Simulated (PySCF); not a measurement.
# CrF6 (-2): ligand-field states, part 2 of 2

PySCF 2.14.0. Atoms count from 0. Earlier steps stand in the parts before.

### 7 Ligand-field states: state-averaged CASSCF (bond length × 1.05) in water

Job settings and geometry (Å):

```
{"job": {"kind": "lf", "basis": {"metal": "x2c-TZVPall", "ligand": "x2c-SVPall"}, "nevpt": true, "solvent": "water", "reuse": true}, "charge": -2, "metal": "Cr", "open_shell": "d2"}
Cr     0.000000     0.000000     0.000000
F      0.000000     0.000000     1.942500
F      0.000000     0.000000    -1.942500
F      1.942500     0.000000     0.000000
F     -1.942500     0.000000     0.000000
F      0.000000     1.942500     0.000000
F     -0.000000    -1.942500     0.000000
```

Level: state-averaged CASSCF of the metal d shell, SC-NEVPT2 on the averaged canonical orbitals, state-interaction spin-orbit coupling.

The log of the run:

```text
basis functions 132, electrons 80, active (2e, 5o)
start from the orbitals of the previous structure
stage 1: DIIS on the effective Fock matrix, level shift 0.30
cycle   1  E = -1646.2725467044  dE = -1.646e+03  max|g| = 1.396e+00
cycle   2  E = -1646.5747227107  dE = -3.022e-01  max|g| = 1.876e-01
cycle   3  E = -1646.5765167368  dE = -1.794e-03  max|g| = 1.351e-01
cycle   4  E = -1646.5873885182  dE = -1.087e-02  max|g| = 6.540e-02
cycle   5  E = -1646.5818546890  dE =  5.534e-03  max|g| = 9.024e-02
cycle   6  E = -1646.5806511746  dE =  1.204e-03  max|g| = 9.103e-02
cycle   7  E = -1646.5801888522  dE =  4.623e-04  max|g| = 9.416e-02
cycle   8  E = -1646.5787058851  dE =  1.483e-03  max|g| = 9.941e-02
cycle   9  E = -1646.5814789068  dE = -2.773e-03  max|g| = 8.805e-02
cycle  10  E = -1646.5691301166  dE =  1.235e-02  max|g| = 1.324e-01
cycle  11  E = -1646.5378309438  dE =  3.130e-02  max|g| = 1.945e-01
cycle  12  E = -1646.4341930503  dE =  1.036e-01  max|g| = 3.115e-01
cycle  13  E = -1646.1153181793  dE =  3.189e-01  max|g| = 6.622e-01
cycle  14  E = -1645.4554742350  dE =  6.598e-01  max|g| = 1.350e+00
cycle  15  E = -1644.3635848314  dE =  1.092e+00  max|g| = 2.122e+00
stage 2: quasi-Newton rotations from the point of smallest gradient
cycle  18  E = -1646.5894023139  dE = -2.014e-03  max|g| = 3.007e-02
cycle  19  E = -1646.5900408309  dE = -6.385e-04  max|g| = 4.046e-03
cycle  20  E = -1646.5900843673  dE = -4.354e-05  max|g| = 2.089e-03
cycle  21  E = -1646.5900932974  dE = -8.930e-06  max|g| = 4.955e-04
cycle  22  E = -1646.5900937283  dE = -4.308e-07  max|g| = 1.534e-04
cycle  23  E = -1646.5900937754  dE = -4.712e-08  max|g| = 3.976e-05
cycle  24  E = -1646.5900937779  dE = -2.483e-09  max|g| = 4.993e-06
converged average energy = -1646.5900937779

 mult deg   label        CASSCF/cm-1   NEVPT2/cm-1
   3   3   3T1g                0.0           0.0
   1   3   1T2g            15373.8       13506.2
   1   2   1Eg             15925.3       13756.6
   3   3   3T2g            14613.0       18964.2
   3   3   3T1g            28494.5       28931.8
   1   1   1A1g            31895.2       29474.2
   1   3   1T2g            31106.6       32863.1
   1   3   1T1g            34620.0       36245.4
   3   1   3A2g            31241.4       39519.9
   1   2   1Eg             47184.0       52317.6
   1   1   1A1g            68967.5       67075.4

spin-orbit levels / cm-1
      0.00  x2  3T1g 1.00
      7.55  x3  3T1g 1.00
    393.44  x3  3T1g 1.00
    584.70  x1  3T1g 1.00
  13690.52  x3  1T2g 1.00
  13961.49  x2  1Eg 1.00
  19028.22  x1  3T2g 1.00
  19116.88  x3  3T2g 1.00
  19244.07  x3  3T2g 1.00
  19248.63  x2  3T2g 1.00
  28832.70  x1  3T1g 0.94 1A1g 0.06
  29019.85  x3  3T1g 1.00
  29255.25  x3  3T1g 1.00
  29264.81  x2  3T1g 1.00
  29743.93  x1  1A1g 0.94 3T1g 0.06
  33070.84  x3  1T2g 1.00
  36456.11  x3  1T1g 1.00
  39744.22  x3  3A2g 1.00
  52531.40  x2  1Eg 1.00
  67292.08  x1  1A1g 1.00
```

Run time: 6.6 s. Hardware: 1 thread of Arm Neoverse V1, shared host; peak memory 0.32 GiB.

In short:

```csv
quantity,value
spin-orbit constant ζ,271 cm⁻¹
```

Powder susceptibility:

```csv
T (K),χT (cm³ K/mol),μ(eff)
2,0.039,0.56
20,0.143,1.07
100,0.334,1.64
300,0.732,2.42
```

### 8 Ligand-field states: state-averaged CASSCF (bond length × 1.09) in water

Job settings and geometry (Å):

```
{"job": {"kind": "lf", "basis": {"metal": "x2c-TZVPall", "ligand": "x2c-SVPall"}, "nevpt": true, "solvent": "water", "reuse": true}, "charge": -2, "metal": "Cr", "open_shell": "d2"}
Cr     0.000000     0.000000     0.000000
F      0.000000     0.000000     2.016500
F      0.000000     0.000000    -2.016500
F      2.016500     0.000000     0.000000
F     -2.016500     0.000000     0.000000
F      0.000000     2.016500     0.000000
F     -0.000000    -2.016500     0.000000
```

Level: state-averaged CASSCF of the metal d shell, SC-NEVPT2 on the averaged canonical orbitals, state-interaction spin-orbit coupling.

The log of the run:

```text
basis functions 132, electrons 80, active (2e, 5o)
start from the orbitals of the previous structure
stage 1: DIIS on the effective Fock matrix, level shift 0.30
cycle   1  E = -1646.1221969642  dE = -1.646e+03  max|g| = 1.639e+00
cycle   2  E = -1646.5221706634  dE = -4.000e-01  max|g| = 1.864e-01
cycle   3  E = -1646.5081539649  dE =  1.402e-02  max|g| = 2.226e-01
cycle   4  E = -1646.5352303413  dE = -2.708e-02  max|g| = 9.230e-02
cycle   5  E = -1646.5333198224  dE =  1.911e-03  max|g| = 8.879e-02
cycle   6  E = -1646.5154357425  dE =  1.788e-02  max|g| = 1.385e-01
cycle   7  E = -1646.5243471329  dE = -8.911e-03  max|g| = 1.199e-01
cycle   8  E = -1646.5107985420  dE =  1.355e-02  max|g| = 1.495e-01
cycle   9  E = -1646.4758967542  dE =  3.490e-02  max|g| = 1.957e-01
cycle  10  E = -1646.2989352920  dE =  1.770e-01  max|g| = 3.678e-01
cycle  11  E = -1645.6721178195  dE =  6.268e-01  max|g| = 1.090e+00
cycle  12  E = -1644.5527369382  dE =  1.119e+00  max|g| = 1.940e+00
cycle  13  E = -1643.2648815585  dE =  1.288e+00  max|g| = 2.283e+00
cycle  14  E = -1642.3294663961  dE =  9.354e-01  max|g| = 2.219e+00
cycle  15  E = -1641.7698433779  dE =  5.596e-01  max|g| = 2.395e+00
stage 2: quasi-Newton rotations from the point of smallest gradient
cycle  17  E = -1646.5358926496  dE = -2.573e-03  max|g| = 1.188e-01
cycle  18  E = -1646.5435489289  dE = -7.656e-03  max|g| = 1.076e-02
cycle  19  E = -1646.5437153392  dE = -1.664e-04  max|g| = 3.080e-03
cycle  20  E = -1646.5437465984  dE = -3.126e-05  max|g| = 1.275e-03
cycle  21  E = -1646.5437490880  dE = -2.490e-06  max|g| = 4.796e-04
cycle  22  E = -1646.5437494440  dE = -3.560e-07  max|g| = 4.418e-05
cycle  23  E = -1646.5437494499  dE = -5.940e-09  max|g| = 8.933e-06
converged average energy = -1646.5437494499

 mult deg   label        CASSCF/cm-1   NEVPT2/cm-1
   3   3   3T1g                0.0           0.0
   1   3   1T2g            15478.3       13651.4
   1   2   1Eg             16110.3       13899.1
   3   3   3T2g            12718.1       17457.2
   3   3   3T1g            26659.2       27349.5
   1   1   1A1g            31464.8       29547.9
   1   3   1T2g            29312.4       31292.7
   1   3   1T1g            32635.2       34614.2
   3   1   3A2g            27572.9       36473.3
   1   2   1Eg             43348.9       48913.8
   1   1   1A1g            65716.6       63463.8

spin-orbit levels / cm-1
      0.00  x2  3T1g 1.00
      8.41  x3  3T1g 1.00
    399.27  x3  3T1g 1.00
    593.62  x1  3T1g 1.00
  13829.15  x3  1T2g 0.99
  14106.69  x2  1Eg 1.00
  17524.72  x1  3T2g 1.00
  17622.52  x3  3T2g 0.99
  17741.13  x3  3T2g 1.00
  17746.44  x2  3T2g 1.00
  27291.03  x1  3T1g 0.99
  27438.75  x3  3T1g 1.00
  27680.74  x3  3T1g 1.00
  27689.33  x2  3T1g 1.00
  29778.36  x1  1A1g 0.99
  31500.77  x3  1T2g 1.00
  34828.58  x3  1T1g 1.00
  36704.48  x3  3A2g 1.00
  49131.52  x2  1Eg 1.00
  63685.03  x1  1A1g 1.00
```

It took 6.3 s on 1 thread of Arm Neoverse V1, shared host; peak memory 0.32 GiB.

In short:

```csv
quantity,value
spin-orbit constant ζ,270 cm⁻¹
```

Powder susceptibility:

```csv
T (K),χT (cm³ K/mol),μ(eff)
2,0.034,0.52
20,0.136,1.04
100,0.328,1.62
300,0.728,2.41
```

### 9 The runs side by side

From the NEVPT2 states (cm⁻¹; the spread is that of the fitted one-electron ligand-field levels):

```csv
step,setting,ground state,next state,orbital spread,Racah B,ζ,"μ(eff), 300 K"
2,as given,3T1g,1T2g at 13300,22934,865,270,2.43
3,bond length × 0.92,3T1g,1T2g at 12876,31087,859,268,2.46
4,bond length × 0.95,3T1g,1T2g at 13053,27482,863,269,2.44
5,bond length × 0.98,3T1g,1T2g at 13208,24555,865,270,2.44
6,bond length × 1.02,3T1g,1T2g at 13387,21542,864,271,2.42
7,bond length × 1.05,3T1g,1T2g at 13506,19837,862,271,2.42
8,bond length × 1.09,3T1g,1T2g at 13651,18168,858,270,2.41
```

### 10 Summary of results

This closing draws on all 2 parts.

| quantity | value |
| --- | --- |
| spin-orbit constant ζ (step 2, state-averaged CASSCF in water) | 270 cm⁻¹ |
| ground multiplicity, μ(eff) at 300 K (step 2, 6 donors at 1.85 Å) | 3, 2.43 μB |
| ground multiplicity, μ(eff) at 300 K (step 3, 6 donors at 1.70 Å) | 3, 2.46 μB |
| ground multiplicity, μ(eff) at 300 K (step 4, 6 donors at 1.76 Å) | 3, 2.44 μB |
| ground multiplicity, μ(eff) at 300 K (step 5, 6 donors at 1.81 Å) | 3, 2.44 μB |
| ground multiplicity, μ(eff) at 300 K (step 6, 6 donors at 1.89 Å) | 3, 2.42 μB |
| ground multiplicity, μ(eff) at 300 K (step 7, 6 donors at 1.94 Å) | 3, 2.42 μB |
| ground multiplicity, μ(eff) at 300 K (step 8, 6 donors at 2.02 Å) | 3, 2.41 μB |

In words: In step 2, χT goes from 0.05 at 2 K to 0.74 cm³ K/mol at 300 K, as higher levels fill or mix in. The spread of the ligand-field levels runs from 18168 cm⁻¹ (bond length × 1.09) to 31087 cm⁻¹ (bond length × 0.92); μ(eff) at 300 K: 2.41 to 2.46 μB. 
